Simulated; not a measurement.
# CuNiSBr2: a trial structure relaxed, part 2 of 4

The task: take a trial cell of CuNiSBr2 to zero force and stress.

DFT PBE+D3(BJ), scalar-relativistic, plane waves, PAW. Earlier steps stand in the parts before.

## (3) Coarse relaxation

Input file input.yaml:

```yaml
crystal:
  lattice:
    - [3.71538129, 0.0, 0.0]
    - [-1.85769039, 3.21761424, 0.0]
    - [0.0, 0.0, 21.0]
  atoms:
    - { symbol: Cu, position: [0.66666667, 0.33333333, 0.65570113], spin: 1.0 }
    - { symbol: Ni, position: [0.0, 0.0, 0.41277346], spin: -2.0 }
    - { symbol: S, position: [0.33333333, 0.66666667, 0.65124805] }
    - { symbol: Br, position: [0.66666667, 0.33333333, 0.48124805] }
    - { symbol: Br, position: [0.33333333, 0.66666667, 0.34429887] }
  periodic: [true, true, false]
basis:
  ecutwfc: 420
kpoints:
  mp_grid: { grid: [6, 6, 1] }
hamiltonian:
  xc: pbe
  dispersion: d3bj
scf:
  occupations: { method: gaussian, width: 0.1 }
  lower_state_search: "off"
output:
  forces: true
  stress: true
  eigenvalues: true
  populations: true
magnetization:
  spin_polarized: true
relax:
  adjacent_minimum: "off"
  f_tol: 0.04
  max_steps: 70
  cell: { stress_2d_tol: 0.16 }
```

Run with:

```console
$ dft run input.yaml --threads 1 --pin off --max-ram 2560MiB --backend cpu --events-out ev --progress --plain --runs-dir out
```

Log:

```text
Warning: crystal.periodic: the lattice vector that does not repeat stood 0.000° off the slab's normal, 21.000 Å along it as the deck builds it. The run solves the slab on a vector along the normal, 36.879 Å long, with every atom where it was (on the deck's vector they left 14.46 Å outside them, and the widest stretch free of ions among them is 3.57 Å). A fractional position that the run reports is one of the run's cell, which starts as this one, and not of the deck's: it goes into a deck with that cell's vectors. The slab on that cell runs as it stands in a deck that lists each atom with its symbol and moment, types crystal.periodic and leaves out crystal.checkpoint, crystal.saddle_side, crystal.structure_sha256, crystal.space_group, crystal.setting, crystal.reduce_to_primitive, crystal.supercell, crystal.defects and each atom's wyckoff. Where those keys changed the vectors of the plane, lay the indices of each lattice_plane and lattice_line anew on these rows. Along the normal they count this vector already. An outside_sphere can name other atoms there (type this run's as sites). In the order of the run's atom list the slab is: crystal.lattice: [[3.71538129, 0.0, 0.0], [-1.85769039, 3.21761424, 0.0], [0.0, -0.0, 36.87889492]]; position: [0.6666666700000001, 0.33333333, 0.37337679884037045]; position: [0.0, 0.0, 0.2350461606510632]; position: [0.33333333, 0.66666667, 0.37084107535400085]; position: [0.6666666700000001, 0.33333333, 0.27403774087924865]; position: [0.33333333, 0.66666667, 0.1960545804228778];
Warning: the atoms were moved onto the symmetric positions of the space group found under crystal.symmetry.tolerance 1.0e-5 (fractional; no operation is sought that the atoms, as they stand in a round, miss by more than twice it, and no atom is moved by as much as it), and the run uses the moved positions. Before a round's move an operation carried an atom to 3.72e-8 Å from where it should land, the largest such distance. Atom 0 (counting from 0) moved farthest, by 2.15e-8 Å; the longest move in fractions of the cell, of whichever atom, is 4.7e-4 of the tolerance, in 1 round. To run the atoms as typed, lower crystal.symmetry.tolerance until the operations that they miss are no longer found, or set crystal.symmetry.detect: false (a key that needs symmetry detection or time reversal refuses this as the deck is read). The cell that the run holds for the slab and the positions used, fractions of it, in the order of the run's atom list, to be typed as slab_cell_height_set says: crystal.lattice: [[3.715381092612381, -1.4722431873783715e-7, 0.0], [-1.8576904188061907, 3.2176144845548658, 0.0], [0.0, 0.0, 36.87889492]]; position: [0.6666666666666667, 0.3333333333333333, 0.37337679884037045]; position: [0.0, 0.0, 0.2350461606510632]; position: [0.33333333333333337, 0.6666666666666666, 0.37084107535400085]; position: [0.6666666666666667, 0.3333333333333333, 0.27403774087924865]; position: [0.33333333333333337, 0.6666666666666666, 0.1960545804228778]; The lattice was moved too: crystal.lattice misses the space group found at crystal.symmetry.tolerance 1.0e-5 in a digit that the deck types, which is why this is a warning: making the lattice exact moves one of its numbers by a whole unit of that number's last typed decimal, or more. The operation that it misses by the most changes a squared length by the fraction 2.63e-7. The run uses the lattice that is a stretch of the typed one, with no rotation, onto the one that keeps every operation to a double's rounding (on a very oblique basis the stretch itself rounds by more); the deck's lattice vector that moved farthest moved by 2.46e-7 Å. To run the lattice as typed, set crystal.symmetry.tolerance under 1.04e-7, the least fraction by which an operation that the lattice misses changes a squared length (the same key also sets how far an atom may lie from its image, so lowering it can lose operations that the atoms keep only within it), or set crystal.symmetry.detect: false, as for the atoms. crystal.lattice made exact, in Å and degrees: [[3.715381092612381, -1.4722431873783715e-7, 0.0], [-1.8576904188061907, 3.2176144845548658, 0.0], [0.0, 0.0, 36.87889492]]. It is of the cell that the run set for the slab: pasted over the deck's crystal.lattice together with the atoms' positions on it (this notice's atoms.positions_frac where the atoms moved, else slab_cell_height_set's deck.positions_frac) it runs the same cell (given as lengths and angles, that cell in the form's own orientation, a rigid turn of the misfit's size from the one run here, for which a checkpoint.post_process_only pass over this run's state can be refused: where this run relaxes nothing, give such a pass this deck's own crystal.lattice, as typed; behind a relaxation, as crystal.lattice, the state's own cell, identity.cell in its checkpoint.json), and a matrix so pasted ends this notice, except on a very skew basis of the lattice, where the rounding of the pasted numbers themselves can read as a misfit: the cell is then moved again, and that move is told again. The lattice as run is in this notice's lattice.as_run_ang field (Run.prep()["deck_notices"] in Python, the deck_notice line of an events file, deck_notices of dft run --dry-run=json, or deck_notices in record.json in the deck's checkpoint.write directory).
Warning: RAYON_NUM_THREADS=1 ignored (pool sized by the plan → 1); use --threads N
crystal.periodic: the lattice vector that does not repeat stood 0.000° off the slab's normal, 21.000 Å along it as the deck builds it. The run solves the slab on a vector along the normal, 36.879 Å long, with every atom where it was (on the deck's vector they left 14.46 Å outside them, and the widest stretch free of ions among them is 3.57 Å). A fractional position that the run reports is one of the run's cell, which starts as this one, and not of the deck's: it goes into a deck with that cell's vectors. The slab on that cell runs as it stands in a deck that lists each atom with its symbol and moment, types crystal.periodic and leaves out crystal.checkpoint, crystal.saddle_side, crystal.structure_sha256, crystal.space_group, crystal.setting, crystal.reduce_to_primitive, crystal.supercell, crystal.defects and each atom's wyckoff. Where those keys changed the vectors of the plane, lay the indices of each lattice_plane and lattice_line anew on these rows. Along the normal they count this vector already. An outside_sphere can name other atoms there (type this run's as sites). In the order of the run's atom list the slab is: crystal.lattice: [[3.71538129, 0.0, 0.0], [-1.85769039, 3.21761424, 0.0], [0.0, -0.0, 36.87889492]]; position: [0.6666666700000001, 0.33333333, 0.37337679884037045]; position: [0.0, 0.0, 0.2350461606510632]; position: [0.33333333, 0.66666667, 0.37084107535400085]; position: [0.6666666700000001, 0.33333333, 0.27403774087924865]; position: [0.33333333, 0.66666667, 0.1960545804228778];
Engine: dft, x86_64-unknown-linux-gnu
Pseudopotentials: kind: paw
Pseudopotential: Cu, paw, valence charge 19, recommended cutoff 420 eV (normal), Cu.paw
Pseudopotential: Ni, paw, valence charge 18, recommended cutoff 420 eV (normal), Ni.paw
Pseudopotential: S, paw, valence charge 6, recommended cutoff 420 eV (normal), S.paw
Pseudopotential: Br, paw, valence charge 7, recommended cutoff 420 eV (normal), Br.paw
Functional definition: PBE
  parameter kappa = 0.804
  parameter beta = 0.06672455060314922
  exchange = pbe_x(kappa = kappa, mu = beta*pi^2/3)
  correlation = pbe_c(beta = beta)
Crystal: 5 atoms, lattice volume = 440.875 Å³
Basis set: ecut = 420 eV, 8667 PW (Γ), exchange–correlation on 50×50×500 points (8 copies of the dense FFT grid, shifted against one another)
Bands: 36, of which v1, the nominal top of the filled ones, is band 29 counted from 1 (28 counted from 0)
Symmetry: 6 space group operations
Space group: P3m1 (ITA 156), of the structure as read, at distance tolerance 7.6e-5 Å
Magnetic group: BNS 156.49 (UNI 1279), of the structure as read, at distance tolerance 7.6e-5 Å
k-points: 7 of 36 (time reversal used)
Non-local potential: Cu, projectors of the file, l = 0: 3, l = 1: 2, l = 2: 3, l = 3: 1
Non-local potential: Ni, projectors of the file, l = 0: 3, l = 1: 2, l = 2: 3, l = 3: 1
Non-local potential: S, projectors of the file, l = 0: 2, l = 1: 2, l = 2: 2
Non-local potential: Br, projectors of the file, l = 0: 2, l = 1: 2, l = 2: 2
PAW form: soft (Blöchl's): semilocal exchange-correlation on the pseudo side does not see the compensation charge
PAW one-centre angular grid: Cu, 590 points (default); XC on 64 Gauss nodes
PAW one-centre angular grid: Ni, 590 points (default); XC on 64 Gauss nodes
PAW one-centre angular grid: S, 110 points (default); XC on 64 Gauss nodes
PAW one-centre angular grid: Br, 110 points (default); XC on 64 Gauss nodes
Initial density: superposition of atomic densities (neutral atoms: chi_scale 0, normalization atom)
Starting moments: Σ|m| = 3 μB on 2 of 5 sites
Initial wavefunctions: pseudopotential atomic-orbital guess
Functional: x = pbe(κ = 0.804, μ = 0.2195149727645171), c = pbe(β = 0.06672455060314922)
SCF iter   1: F=—  HF=-18940.952843 eV  |F-HF|=—  |Δ(HF+E_count)|=         —  Δρ=9.69e-2 (↑9.69e-2 ↓9.08e-2)  dr2=2.19e2  dr2_m=8.57e0  M=2.082 μB ∫|m|=2.298 μB  β_m=0.30  ethr=3.10e-3  ⟨swp⟩=13.8  Hψ=3448  notcnv=0  defer=13
preconditioner: auto → LDOS  [metal: Δε(μ)=0.077 eV  Ē_g=9.324 eV  σ=0.100 eV  W_gap=0.40  n_scr=22 (ndim 8)  ℏωp=11.3 eV  f_vac=0.718  D(μ)=6.26/eV (n_scr^D=18)]
spin=Collinear: LDOS preconditioning applied to the charge; magnetization (m = ρ↑ − ρ↓) channel mixes plain (no charge-response kernel on spin).
SCF iter   2: F=—  HF=-18992.039226 eV  |F-HF|=—  |Δ(HF+E_count)|=    5.11e1  Δρ=2.28e-1 (↑1.66e-1 ↓2.28e-1)  dr2=3.30e3  dr2_m=6.69e0  M=0.283 μB ∫|m|=0.449 μB  β_m=0.30  ethr=3.10e-3  ⟨swp⟩=16.0  Hψ=3050  notcnv=0  defer=49
SCF iter   3: F=—  HF=-18937.897936 eV  |F-HF|=—  |Δ(HF+E_count)|=    5.41e1  Δρ=4.95e-2 (↑1.96e-2 ↓4.95e-2)  dr2=4.47e1  dr2_m=1.77e0  M=-1.000 μB ∫|m|=1.096 μB  β_m=0.30  ethr=3.10e-3  ⟨swp⟩=7.8  Hψ=2531  notcnv=0  defer=35
SCF iter   4: F=—  HF=-18935.638464 eV  |F-HF|=—  |Δ(HF+E_count)|=    2.26e0  Δρ=2.56e-2 (↑2.56e-2 ↓2.48e-2)  dr2=1.64e1  dr2_m=5.97e-1  M=-0.979 μB ∫|m|=1.489 μB  β_m=0.30  ethr=3.10e-3  ⟨swp⟩=5.7  Hψ=1261  notcnv=0  defer=29
SCF iter   5: F=—  HF=-18935.419279 eV  |F-HF|=—  |Δ(HF+E_count)|=   2.19e-1  Δρ=1.81e-2 (↑1.11e-2 ↓1.81e-2)  dr2=5.21e0  dr2_m=5.58e-1  M=-1.447 μB ∫|m|=1.842 μB  β_m=0.30  ethr=3.10e-3  ⟨swp⟩=5.8  Hψ=1107  notcnv=0  defer=31
SCF iter   6: F=—  HF=-18935.403231 eV  |F-HF|=—  |Δ(HF+E_count)|=   1.60e-2  Δρ=1.43e-2 (↑8.43e-3 ↓1.43e-2)  dr2=1.71e0  dr2_m=3.71e-1  M=-1.449 μB ∫|m|=2.246 μB  β_m=0.30  ethr=3.10e-3  ⟨swp⟩=2.5  Hψ=627  notcnv=0  defer=32
SCF iter   7: F=—  HF=-18935.400638 eV  |F-HF|=—  |Δ(HF+E_count)|=   2.59e-3  Δρ=1.14e-2 (↑1.14e-2 ↓9.38e-3)  dr2=1.29e0  dr2_m=3.84e-1  M=-1.499 μB ∫|m|=2.193 μB  β_m=0.30  ethr=3.01e-3  ⟨swp⟩=2.6  Hψ=653  notcnv=0  defer=26
SCF iter   8: F=—  HF=-18935.385067 eV  |F-HF|=—  |Δ(HF+E_count)|=   1.56e-2  Δρ=9.93e-3 (↑9.93e-3 ↓7.15e-3)  dr2=1.56e0  dr2_m=2.30e-1  M=-1.492 μB ∫|m|=2.144 μB  β_m=0.30  ethr=2.26e-3  ⟨swp⟩=3.4  Hψ=627  notcnv=0  defer=29
SCF iter   9: F=—  HF=-18935.388313 eV  |F-HF|=—  |Δ(HF+E_count)|=   3.25e-3  Δρ=7.09e-3 (↑6.78e-3 ↓7.09e-3)  dr2=1.61e-2  dr2_m=1.93e-1  M=-1.594 μB ∫|m|=2.387 μB  β_m=0.30  ethr=2.26e-3  ⟨swp⟩=2.9  Hψ=599  notcnv=0  defer=38
Mixer restart at iter 9: flushing history
spin-set hold released at iteration 9 (site moments contracting): the magnetisation degrees of freedom join the quasi-Newton model from the next iteration; the mixer history was flushed
SCF iter  10: F=—  HF=-18935.418950 eV  |F-HF|=—  |Δ(HF+E_count)|=   3.06e-2  Δρ=5.87e-3 (↑5.87e-3 ↓5.41e-3)  dr2=1.59e-2  dr2_m=1.27e-1  M=-1.582 μB ∫|m|=2.420 μB  β_m=0.63  ethr=2.82e-5  ⟨swp⟩=3.1  Hψ=1088  notcnv=0  defer=39
SCF iter  11: F=—  HF=-18935.558805 eV  |F-HF|=—  |Δ(HF+E_count)|=   1.40e-1  Δρ=6.31e-3 (↑6.31e-3 ↓2.72e-3)  dr2=1.19e0  dr2_m=2.72e-2  M=-1.489 μB ∫|m|=2.433 μB  β_m=0.36  ethr=2.79e-5  ⟨swp⟩=5.0  Hψ=1303  notcnv=0  defer=40  recentre
SCF iter  12: F=—  HF=-18935.454163 eV  |F-HF|=—  |Δ(HF+E_count)|=   1.05e-1  Δρ=2.00e-3 (↑2.00e-3 ↓8.99e-4)  dr2=1.82e-2  dr2_m=4.67e-3  M=-1.522 μB ∫|m|=2.510 μB  β_m=0.37  ethr=2.79e-5  ⟨swp⟩=4.4  Hψ=1394  notcnv=0  defer=38
SCF iter  13: F=—  HF=-18935.453395 eV  |F-HF|=—  |Δ(HF+E_count)|=   7.68e-4  Δρ=1.24e-3 (↑1.24e-3 ↓6.74e-4)  dr2=8.13e-3  dr2_m=1.81e-3  M=-1.510 μB ∫|m|=2.526 μB  β_m=0.45  ethr=2.79e-5  ⟨swp⟩=2.1  Hψ=633  notcnv=0  defer=38
SCF iter  14: F=—  HF=-18935.453224 eV  |F-HF|=—  |Δ(HF+E_count)|=   1.71e-4  Δρ=9.49e-4 (↑9.49e-4 ↓4.67e-4)  dr2=4.89e-3  dr2_m=1.03e-3  M=-1.505 μB ∫|m|=2.531 μB  β_m=0.61  ethr=1.43e-5  ⟨swp⟩=2.3  Hψ=698  notcnv=0  defer=38
SCF iter  15: F=—  HF=-18935.453507 eV  |F-HF|=—  |Δ(HF+E_count)|=   2.83e-4  Δρ=4.62e-4 (↑4.62e-4 ↓2.94e-4)  dr2=2.14e-3  dr2_m=2.13e-4  M=-1.488 μB ∫|m|=2.549 μB  β_m=0.66  ethr=8.59e-6  ⟨swp⟩=2.5  Hψ=720  notcnv=0  defer=38
SCF iter  16: F=—  HF=-18935.453374 eV  |F-HF|=—  |Δ(HF+E_count)|=   1.32e-4  Δρ=2.38e-4 (↑2.38e-4 ↓2.13e-4)  dr2=8.68e-4  dr2_m=7.89e-6  M=-1.477 μB ∫|m|=2.561 μB  β_m=0.70  ethr=3.75e-6  ⟨swp⟩=2.2  Hψ=780  notcnv=0  defer=38
SCF iter  17: F=—  HF=-18935.453415 eV  |F-HF|=—  |Δ(HF+E_count)|=   4.03e-5  Δρ=2.09e-4 (↑2.09e-4 ↓2.01e-4)  dr2=5.58e-4  dr2_m=6.08e-6  M=-1.479 μB ∫|m|=2.561 μB  β_m=0.62  ethr=1.52e-6  ⟨swp⟩=1.6  Hψ=567  notcnv=0  defer=38
SCF iter  18: F=—  HF=-18935.453396 eV  |F-HF|=—  |Δ(HF+E_count)|=   1.83e-5  Δρ=8.42e-5 (↑8.42e-5 ↓5.46e-5)  dr2=7.22e-5  dr2_m=1.51e-6  M=-1.481 μB ∫|m|=2.558 μB  β_m=0.62  ethr=9.79e-7  ⟨swp⟩=2.1  Hψ=642  notcnv=0  defer=38
SCF iter  19: F=—  HF=-18935.453416 eV  |F-HF|=—  |Δ(HF+E_count)|=   1.98e-5  Δρ=1.81e-5 (↑1.81e-5 ↓1.73e-5)  dr2=4.15e-6  dr2_m=2.01e-7  M=-1.482 μB ∫|m|=2.557 μB  β_m=0.68  ethr=1.27e-7  ⟨swp⟩=2.3  Hψ=754  notcnv=0  defer=38
SCF iter  20: F=—  HF=-18935.453423 eV  |F-HF|=—  |Δ(HF+E_count)|=   6.48e-6  Δρ=1.19e-5 (↑1.19e-5 ↓6.08e-6)  dr2=9.82e-7  dr2_m=1.39e-7  M=-1.482 μB ∫|m|=2.557 μB  β_m=0.64  ethr=7.28e-9  ⟨swp⟩=2.6  Hψ=919  notcnv=0  defer=38
SCF iter  21: F=—  HF=-18935.453423 eV  |F-HF|=—  |Δ(HF+E_count)|=   3.35e-7  Δρ=7.53e-6 (↑7.53e-6 ↓3.20e-6)  dr2=9.30e-7  dr2_m=3.35e-8  M=-1.482 μB ∫|m|=2.557 μB  β_m=0.49  ethr=1.72e-9  ⟨swp⟩=2.9  Hψ=848  notcnv=0  defer=38
SCF iter  22: F=—  HF=-18935.453423 eV  |F-HF|=—  |Δ(HF+E_count)|=   2.68e-8  Δρ=2.09e-6 (↑2.09e-6 ↓1.46e-6)  dr2=1.00e-7  dr2_m=2.53e-9  M=-1.482 μB ∫|m|=2.557 μB  β_m=0.62  ethr=1.63e-9  ⟨swp⟩=1.8  Hψ=554  notcnv=0  defer=38
SCF iter  23: F=-18935.453423 eV  HF=-18935.453423 eV  |F-HF|=2.74e-8  |Δ(HF+E_count)|=   6.88e-8  Δρ=4.92e-7 (↑4.92e-7 ↓4.87e-7)  dr2=4.52e-9  dr2_m=1.41e-10  M=-1.482 μB ∫|m|=2.557 μB  ethr=1.75e-10  ⟨swp⟩=22.7  Hψ=3594  notcnv=0
SCF 1 converged in 23 iterations: F = -18935.453423 eV  dr2 = 4.52e-9
relax step   1: F+E_penalty+E_count = -18935.45342316 eV  Δ(F+E_penalty+E_count) = +0.000e0 eV  max|allowed force component| = 3.708e-1 eV/Å  Δτ_max = 0.0000 Å  P = -1.441 N/m  Ω = 440.875 Å³  fix = [c, alpha, beta]  reactions: c -0.000 N/m  (23 SCF iters, dr2 threshold 1.00e-7 eV, accepted)
[... 25 lines left out ...]
relax step   2: F+E_penalty+E_count = -18935.49533787 eV  Δ(F+E_penalty+E_count) = -4.191e-2 eV  max|allowed force component| = 1.454e-1 eV/Å  Δτ_max = 0.1945 Å  P = -0.324 N/m  Ω = 439.895 Å³  energy of the carried Pulay correction = +5.038e-5 eV  fix = [c, alpha, beta]  reactions: c -0.000 N/m  (15 SCF iters, dr2 threshold 5.00e-7 eV, accepted)
[... 41 lines left out ...]
relax step   4: F+E_penalty+E_count = -18935.51048305 eV  Δ(F+E_penalty+E_count) = -1.289e-2 eV  max|allowed force component| = 8.458e-2 eV/Å  Δτ_max = 0.1996 Å  P = -0.417 N/m  Ω = 438.098 Å³  energy of the carried Pulay correction = +1.431e-4 eV  fix = [c, alpha, beta]  reactions: c -0.000 N/m  (14 SCF iters, dr2 threshold 5.00e-7 eV, accepted)
[... 41 lines left out ...]
relax step   6: F+E_penalty+E_count = -18935.51358152 eV  Δ(F+E_penalty+E_count) = +2.188e-4 eV  max|allowed force component| = 9.146e-3 eV/Å  Δτ_max = 0.0000 Å  P = -0.000 N/m  Ω = 437.435 Å³  fix = [c, alpha, beta]  reactions: c -0.000 N/m  stress off target by 6.96e-5 N/m on what of the cell is left free  SCF on the basis re-selected at this cell (its energy is not comparable with the rows above)  (14 SCF iters)
[... 1 line left out ...]
SCF converged after 14 iterations
an eigenvalue changed by more than its tolerance at an iteration that met the thresholds in force, so the SCF went on 3 times, its first undamped step at iteration 11: the last check found none over its tolerance
Magnetization: -1.5135 μB (27.7432 up, 29.2568 down)
Absolute magnetization: 2.4484 μB (∫|ρ↑−ρ↓|, with the PAW one-centre terms)
Spin contamination: 0.4544 ħ² per cell (⟨S²⟩ above its minimum at these occupations)
Per-site moments (μB) at R_I (Å): [(0.16901873181073718, 0.8829380842978818), (-1.3828031614603924, 1.0499150625140814), (0.13772254339510417, 0.8829380842978818), (-0.20529103802174897, 1.0499150625140814), (-0.21146012665435254, 1.050410685914919)]
Free energy (F): -18935.513582 eV
Harris-Foulkes:  -18935.513582 eV  (|F-HF|=2.91e-11)
Internal energy: -18935.498854 eV  (E = F + TS)
E sigma→0 (E₀):  -18935.506218 eV
Entropy (-TS):   -0.014728 eV (-2.946 meV/atom)
Fermi energy:    -5.693852 eV
--- Per-component energies (eV) ---
  E_band       = -1741.187287
  E_kinetic    = 949.711479
  E_local      = -171966.750147  (includes V_loc(G=0)·N_el)
  E_nonlocal   = 1200.577096
  E_hartree    = 84799.370924
  E_xc         = -796.107766
  E_vxc        = -513.735076  (∫ρ·V_xc dr)
  E_paw        = -8389.455658  (= ΣΔE_a)
  E_vpaw       = -1009.733805  (= ΣTr[D̂ρ^β])
  E_aug_tail   = 0.000857  (compensation charges beyond the density's cutoff)
  E_ewald      = 75268.337724
  E_disp       = -1.183361  (pairwise vdW)
  E_smearing   = -0.014728  (= −TS)
  E_closure    = 0.000000  (closes the sum)
  Σ components = -18935.513582   (vs F -18935.513582, Δ=0.00e0)
--- Forces (eV/Å), atoms counted from 1 ---
  atom   1  Cu     0.00000000     0.00000000    -0.00662305
  atom   2  Ni     0.00000000     0.00000000    -0.00491606
  atom   3  S      0.00000000    -0.00000000     0.00302200
  atom   4  Br     0.00000000    -0.00000000     0.00914641
  atom   5  Br     0.00000000     0.00000000    -0.00062872
  max |Σ_I F_I| component: 5.81e-7 eV/Å
--- 2D stress c σ (N/m, compression-positive) ---
       -0.000070       0.000000      -0.000000
        0.000000      -0.000070       0.000000
       -0.000000       0.000000      -0.000000
  P = ½ c Tr σ = -0.0001 N/m
--- Band table (eV; the first three rows and the last of 14) ---
[... 4 lines left out ...]
  ° read free of the cell's end (the report's vacuum.weakly_bound_levels)
--- Relaxed structure (5 steps of the walk, 5 accepted, 1 SCFs on fresh bases) ---
  F+E_penalty+E_count = -18935.51358152 eV   max|allowed force component| = 9.146e-3 eV/Å   (the final SCF, on the basis selected at the relaxed cell)
  cell:  # Å, volume = 437.4355 Å³
    - [3.700860686265924, -1.4664893848012884e-7, -6.020348240312601e-82]
    - [-1.850430216131256, 3.205039443497871, 1.2034723142226817e-81]
    - [-5.97580084986573e-81, 1.0343545254291803e-80, 36.87889492]
  atoms:
    - { symbol: Cu, position: [0.6666666666666667, 0.33333333333333337, 0.36256621476089035] }
    - { symbol: Ni, position: [-1.9230386372092587e-18, -1.9230387251993156e-18, 0.24028125499475042] }
    - { symbol: S, position: [0.33333333333333337, 0.6666666666666666, 0.36600629990441247] }
    - { symbol: Br, position: [0.6666666666666667, 0.33333333333333337, 0.27778380027416105] }
    - { symbol: Br, position: [0.33333333333333337, 0.6666666666666666, 0.20271878621334652] }
--- Löwdin populations: 5 sites ---
  site symbol       q [e]    m [muB]
     0     Cu     18.2163     0.1394
     1     Ni     17.2279    -1.3196
     2      S      6.6145     0.2941
     3     Br      7.2815    -0.3145
     4     Br      7.3014    -0.3246
  spilling = 0.006286 (of n_electrons = 57.000000)
```

It took 2 min on 1 thread of Intel Xeon 6975P-C (Granite Rapids), shared host; peak memory 0.72 GiB.

Relaxation path:

| step | energy from step 1 (eV/cell) | largest force component (eV/Å) | area (Å²) |
| --- | --- | --- | --- |
| 1 | 0.0000 | 0.3708 | 11.955 |
| 2 | -0.0419 | 0.1454 | 11.928 |
| 3 | -0.0442 | 0.1912 | 11.873 |
| 4 | -0.0571 | 0.0846 | 11.879 |
| 5 | -0.0604 | 0.0092 | 11.861 |
| 6 | -0.0602 | 0.0091 | 11.861 |

Step 1 is the start. The plane-wave basis is chosen anew at step 6, where the geometry repeats and the energy can jump. The program itself set the box along c to 36.9 Å, to cut off the images.

|  | before | after |
| --- | --- | --- |
| a (Å) | 3.715 | 3.701 |
| b (Å) | 3.715 | 3.701 |
| γ (°) | 120.0 | 120.0 |
| area (Å²/atom) | 2.39 | 2.37 |
| thickness between outermost nuclei (Å) | 6.54 | 6.02 |
| shortest distance (Å) | 2.147 | 2.140 |
| layer group | p3m1 (No. 69) | p3m1 (No. 69) |

By site:

| atom | moment in the atom's sphere (μB) | Löwdin electrons |
| --- | --- | --- |
| Cu1 | 0.17 | 18.22 |
| Ni2 | -1.38 | 17.23 |
| S3 | 0.14 | 6.61 |
| Br4 | -0.21 | 7.28 |
| Br5 | -0.21 | 7.30 |

The Löwdin counts miss 0.36 of the 57 electrons, which the atomic orbitals do not span, so they are no charges.

[end of part 2 of 4]
